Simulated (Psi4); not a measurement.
# URPBE/6-31+G(d) (density fitting, Cartesian functions) run of SiHClOF (SMILES O[Si](F)Cl)

What is the electrostatic solvation energy at fixed shape (ddCOSMO, acetone) of SiHClOF at URPBE/6-31+G* (density fitting, Cartesian functions)? 

The results are computed with Psi4 1.11.

2 further runs of the same task are left out: 2 that didn't finish.

## 1. The structure to begin with

SiHClOF has 5 atoms, charge 0, and is taken as a doublet. SMILES: `O[Si](F)Cl`. The coordinates come from a PBE0-D4/def2-TZVP relaxation. This is one conformer, not always the lowest.

Bond lengths: O1–Si2 1.630 Å, Si2–F3 1.596 Å, Si2–Cl4 2.040 Å, O1–H5 0.960 Å. Angles: O1–Si2–F3 109.7°, O1–Si2–Cl4 106.8°, F3–Si2–Cl4 108.8°, Si2–O1–H5 117.9°.

## 2. A single-point energy at URPBE/6-31+G(d) (density fitting, Cartesian functions)

clfhosi.py reads:

```python
import psi4

psi4.set_memory(1600000000)
psi4.set_num_threads(1)
psi4.set_output_file('run.log', False)

m = psi4.geometry("""
0 2
O     -0.00661404     2.15674443    -0.02551130
Si     0.14796556    -0.80634614     0.80445641
F      1.85098674    -2.32833156    -1.16558307
Cl    -3.44893915    -2.18773593     0.66745127
H      1.55070926     3.02658536    -0.35867002
units au
symmetry c1
""")

psi4.set_options({
    'basis': '6-31+G*',
    'reference': 'uks',
})

energy_value, wavefunction = psi4.energy("RPBE", return_wfn=True)
print('E =', round(energy_value, 9))
```

Command:

```
$ python clfhosi.py
```

run.log:

```text
io,

    h
    h
    h

    -----------------------------------------------------------------------

    Memory:     1.5 GiB
    Threads:    1
                ecpint, einsums, f̶o̶r̶t̶e̶, gauxc, gcp, g̶d̶m̶a̶, geometric, g̶p̶u̶_̶d̶f̶c̶c̶,
                i̶n̶t̶e̶g̶r̶a̶t̶o̶r̶x̶x̶, i̶p̶i̶, libefp, m̶d̶i̶, m̶p̶2̶d̶, m̶r̶c̶c̶, ooo,
                o̶p̶e̶n̶f̶e̶r̶m̶i̶o̶n̶p̶s̶i̶4̶, pcmsolver, p̶s̶i̶4̶f̶o̶c̶k̶c̶i̶, p̶s̶i̶x̶a̶s̶,
                p̶y̶e̶i̶n̶s̶u̶m̶s̶, r̶e̶s̶p̶, s̶i̶m̶i̶n̶t̶, s̶n̶s̶m̶p̶2̶,
                v̶2̶r̶d̶m̶_̶c̶a̶s̶s̶c̶f̶

   => Loading Basis Set <=

    Name: 6-31+G*
    Role: ORBITAL
    Keyword: BASIS

         ---------------------------------------------------------
                                   SCF
                              UKS Reference
                        1 Threads,   1525 MiB Core
         ---------------------------------------------------------

  ==> Geometry <==

    Molecular point group: c1
    Full point group: C1

    Geometry (in Bohr), charge = 0, multiplicity = 2:

       Center              X                  Y                   Z               Mass
    ------------   -----------------  -----------------  -----------------  -----------------
         O            0.800313319280     3.225489876185    -0.257276753355    15.994914619570
         SI           0.954892919280     0.262399306185     0.572690956645    27.976926534650
         F            2.657914099280    -1.259586113815    -1.397348523355    18.998403162730
         CL          -2.642011790720    -1.118990483815     0.435685816645    34.968852682000
         H            2.357636619280     4.095330806185    -0.590435473355     1.007825032230

  Running in c1 symmetry.

  Rotational constants: A =      0.24210  B =      0.11823  C =      0.08497 [cm^-1]
  Rotational constants: A =   7257.96839  B =   3544.34885  C =   2547.46076 [MHz]
  Nuclear repulsion =  217.611250544756160

  Charge       = 0
  Multiplicity = 2
  Electrons    = 49
  Nalpha       = 25
  Nbeta        = 24

  ==> Algorithm <==

  SCF Algorithm Type is DF.
  DIIS enabled.
  MOM disabled.
  Fractional occupation disabled.
  Guess Type is SAD.
  Energy threshold   = 1.00e-06
  Density threshold  = 1.00e-06
  Integral threshold = 1.00e-12

  ==> Primary Basis <==

  Basis Set: 6-31+G*
    Blend: 6-31+G*
    Number of shells: 38
    Number of basis functions: 86
    Number of Cartesian functions: 86
    Spherical Harmonics?: false
    Max angular momentum: 2

  ==> DFT Potential <==

   => LibXC <=

    Version 7.1.2

   => Composite Functional: RPBE <=

    RPBE GGA Exchange-Correlation Functional

    Deriv               =              1
    GGA                 =           TRUE
    Meta                =          FALSE

    Exchange Hybrid     =          FALSE
    MP2 Hybrid          =          FALSE

   => Exchange Functionals <=

    1.0000    XC_GGA_X_RPBE

   => Correlation Functionals <=

    1.0000     XC_GGA_C_PBE

   => LibXC Density Thresholds  <==

    XC_GGA_C_PBE:  1.00E-12
    XC_GGA_X_RPBE:  1.00E-15

   => Molecular Quadrature <=

    Radial Scheme          =       TREUTLER
    Pruning Scheme         =           NONE
    Nuclear Scheme         =       TREUTLER

    Blocking Scheme        =         OCTREE
    BS radius alpha        =              1
    Pruning alpha          =              1
    Radial Points          =             75
    Spherical Points       =            302
    Total Points           =         109639
    Total Blocks           =            883
    Max Points             =            256
    Max Functions          =             84
    Weights Tolerance      =       1.00E-15

   => Loading Basis Set <=

    Name: (6-31+G* AUX)
    Role: JKFIT
    Keyword: DF_BASIS_SCF

  ==> Integral Setup <==

  DFHelper Memory: AOs need 0.033 GiB; user supplied 0.890 GiB.
  SCF_SUBTYPE=INCORE selected. In-core MEM_DF algorithm will be used.
  Using in-core AOs.

  ==> MemDFJK: Density-Fitted J/K Matrices <==

    J tasked:                   Yes
    K tasked:                    No
    wK tasked:                   No
    Memory [MiB]:               911
    Algorithm:                 Core
    Schwarz Cutoff:           1E-12
    Mask sparsity (%):       0.7301
    Fitting Condition:        1E-10

   => Auxiliary Basis Set <=

  Basis Set: (6-31+G* AUX)
    Blend: HEAVY-AUG-CC-PVDZ-JKFIT
    Number of shells: 145
    Number of basis functions: 527
    Number of Cartesian functions: 527
    Spherical Harmonics?: false
    Max angular momentum: 3

  Cached 100.0% of DFT collocation blocks in 0.228 [GiB].

  Minimum eigenvalue in the overlap matrix is 9.7089327947E-04.
  Reciprocal condition number of the overlap matrix is 1.1779694227E-04.
    Using symmetric orthogonalization.

  ==> Pre-Iterations <==

  SCF Guess: Superposition of Atomic Densities via on-the-fly atomic UHF (no occupation information).

   -------------------------
    Irrep   Nso     Nmo
   -------------------------
     A         86      86
   -------------------------
    Total      86      86
   -------------------------

  ==> Iterations <==

                           Total Energy        Delta E     RMS |[F,P]|

   @DF-UKS iter SAD:  -925.06959032491056   -9.25070e+02   0.00000e+00
   @DF-UKS iter   1:  -925.05771448324879    1.18758e-02   1.00074e-02 DIIS/ADIIS
   @DF-UKS iter   2:  -923.47096116117268    1.58675e+00   2.30317e-02 DIIS/ADIIS
   @DF-UKS iter   3:  -925.30707448027636   -1.83611e+00   3.05829e-03 DIIS/ADIIS
   @DF-UKS iter   4:  -925.32532220312089   -1.82477e-02   2.36961e-03 DIIS/ADIIS
   @DF-UKS iter   5:  -925.33828505936981   -1.29629e-02   6.26417e-04 DIIS/ADIIS
   @DF-UKS iter   6:  -925.33952824361086   -1.24318e-03   1.26854e-04 DIIS/ADIIS
   @DF-UKS iter   7:  -925.33958198469577   -5.37411e-05   4.28557e-05 DIIS
   @DF-UKS iter   8:  -925.33958951633065   -7.53163e-06   1.21551e-05 DIIS
   @DF-UKS iter   9:  -925.33959015711832   -6.40788e-07   2.61789e-06 DIIS
   @DF-UKS iter  10:  -925.33959018861822   -3.14999e-08   4.88977e-07 DIIS
  Energy and wave function converged.

  ==> Post-Iterations <==

   Electrons on quadrature grid:
      Nalpha   =   25.0000063828 ; deviation = 6.383e-06
      Nbeta    =   24.0000062974 ; deviation = 6.297e-06
      Ntotal   =   49.0000126802 ; deviation = 1.268e-05

   @Spin Contamination Metric:   1.687971451E-03
   @S^2 Expected:                7.500000000E-01
   @S^2 Observed:                7.516879715E-01
   @S   Expected:                5.000000000E-01
   @S   Observed:                5.000000000E-01

    Orbital Energies [Eh]
    ---------------------

    Alpha Occupied:

       1A   -100.716532     2A    -65.550843     3A    -24.320686
       4A    -18.843173     5A     -9.198592     6A     -7.014078
       7A     -7.006274     8A     -7.005851     9A     -5.159843
      10A     -3.565193    11A     -3.564380    12A     -3.563378
      13A     -1.117575    14A     -0.969344    15A     -0.775355
      16A     -0.546898    17A     -0.480118    18A     -0.418785
      19A     -0.407934    20A     -0.390362    21A     -0.362194
      22A     -0.332201    23A     -0.308806    24A     -0.305108
      25A     -0.210534

    Alpha Virtual:

      26A     -0.038105    27A     -0.014144    28A     -0.006362
      29A      0.010211    30A      0.036578    31A      0.048606
      32A      0.054571    33A      0.074396    34A      0.089669
      35A      0.091266    36A      0.116577    37A      0.125437
      38A      0.154211    39A      0.162076    40A      0.203539
      41A      0.235772    42A      0.247798    43A      0.267357
      44A      0.273149    45A      0.304683    46A      0.328816
      47A      0.341566    48A      0.382435    49A      0.393070
      50A      0.499938    51A      0.519050    52A      0.533762
      53A      0.605325    54A      0.611630    55A      0.634907
      56A      0.676831    57A      0.781999    58A      0.799289
      59A      0.802006    60A      0.847860    61A      0.864956
      62A      0.894644    63A      0.964454    64A      1.097686
      65A      1.111495    66A      1.215973    67A      1.233652
      68A      1.405419    69A      1.482132    70A      1.493336
      71A      1.532487    72A      1.632522    73A      1.705284
      74A      1.726640    75A      1.762168    76A      1.802969
      77A      1.913986    78A      1.964479    79A      2.051630
      80A      2.337444    81A      2.552938    82A      2.778942
      83A      2.855528    84A      3.827828    85A      4.217009
      86A      5.448547

    Beta Occupied:

       1A   -100.715764     2A    -65.548568     3A    -24.318815
       4A    -18.840728     5A     -9.197890     6A     -7.012334
       7A     -7.005487     8A     -7.005361     9A     -5.156993
      10A     -3.562810    11A     -3.561439    12A     -3.558423
      13A     -1.113537    14A     -0.963988    15A     -0.770677
      16A     -0.541716    17A     -0.473678    18A     -0.414641
      19A     -0.400286    20A     -0.382705    21A     -0.354199
      22A     -0.327518    23A     -0.305192    24A     -0.302733

    Beta Virtual:

      25A     -0.141987    26A     -0.028916    27A      0.002278
      28A      0.005397    29A      0.027227    30A      0.048361
      31A      0.060172    32A      0.071152    33A      0.080783
      34A      0.094804    35A      0.096730    36A      0.120293
      37A      0.130536    38A      0.159054    39A      0.166561
      40A      0.208647    41A      0.241882    42A      0.252264
      43A      0.275080    44A      0.277403    45A      0.328657
      46A      0.339458    47A      0.352526    48A      0.387944
      49A      0.404774    50A      0.514824    51A      0.538195
      52A      0.550901    53A      0.610487    54A      0.617300
      55A      0.667716    56A      0.685005    57A      0.793265
      58A      0.802253    59A      0.815813    60A      0.854759
      61A      0.877889    62A      0.908629    63A      0.966415
      64A      1.106753    65A      1.115981    66A      1.223023
      67A      1.238131    68A      1.408462    69A      1.485559
      70A      1.497475    71A      1.537152    72A      1.635917
      73A      1.708491    74A      1.730005    75A      1.763465
      76A      1.810140    77A      1.919368    78A      1.967055
      79A      2.057508    80A      2.340771    81A      2.559410
      82A      2.787314    83A      2.872623    84A      3.832565
      85A      4.219978    86A      5.452401

    Final Occupation by Irrep:
              A
    DOCC [    24 ]
    SOCC [     1 ]
    NA   [    25 ]
    NB   [    24 ]

  @DF-UKS Final Energy:  -925.33959018861822

   => Energetics <=

    Nuclear Repulsion Energy =            217.6112505447561603
    One-Electron Energy =               -1712.9015019550529360
    Two-Electron Energy =                 638.4835116787347715
    DFT Exchange-Correlation Energy =     -68.5328504570561421
    Empirical Dispersion Energy =           0.0000000000000000
    VV10 Nonlocal Energy =                  0.0000000000000000
    Total Energy =                       -925.3395901886182173

  UHF NO Occupations:
  HONO-2 :   23  A 1.9998465
  HONO-1 :   24  A 1.9994854
  HONO-0 :   25  A 1.0000000
  LUNO+0 :   26  A 0.0005146
  LUNO+1 :   27  A 0.0001535
  LUNO+2 :   28  A 0.0001293
  LUNO+3 :   29  A 0.0000140

Computation Completed

Properties will be evaluated at   0.000000,   0.000000,   0.000000 [a0]

Properties computed using the SCF density matrix

 Multipole Moments:

 ------------------------------------------------------------------------------------
     Multipole            Electronic (a.u.)      Nuclear  (a.u.)        Total (a.u.)
 ------------------------------------------------------------------------------------

 L = 1.  Multiply by 2.5417464519 to convert [e a0] to [Debye]
 Dipole X            :         -0.4516975            1.1356705            0.6839730
 Dipole Y            :         -2.6812975            3.2137269            0.5324294
 Dipole Z            :         -0.0222335            0.1995461            0.1773126
 Magnitude           :                                                    0.8847259

 ------------------------------------------------------------------------------------

	total time  =          7 seconds =       0.12 minutes
```

On the terminal:

```text
E = -925.339590189
```

Run time: 9 s. Hardware: 1 thread of Intel Xeon Platinum 8259CL at 2.50GHz (Skylake/Cascade Lake), shared host; peak memory 0.47 GiB.

[end of part 1 of 2]
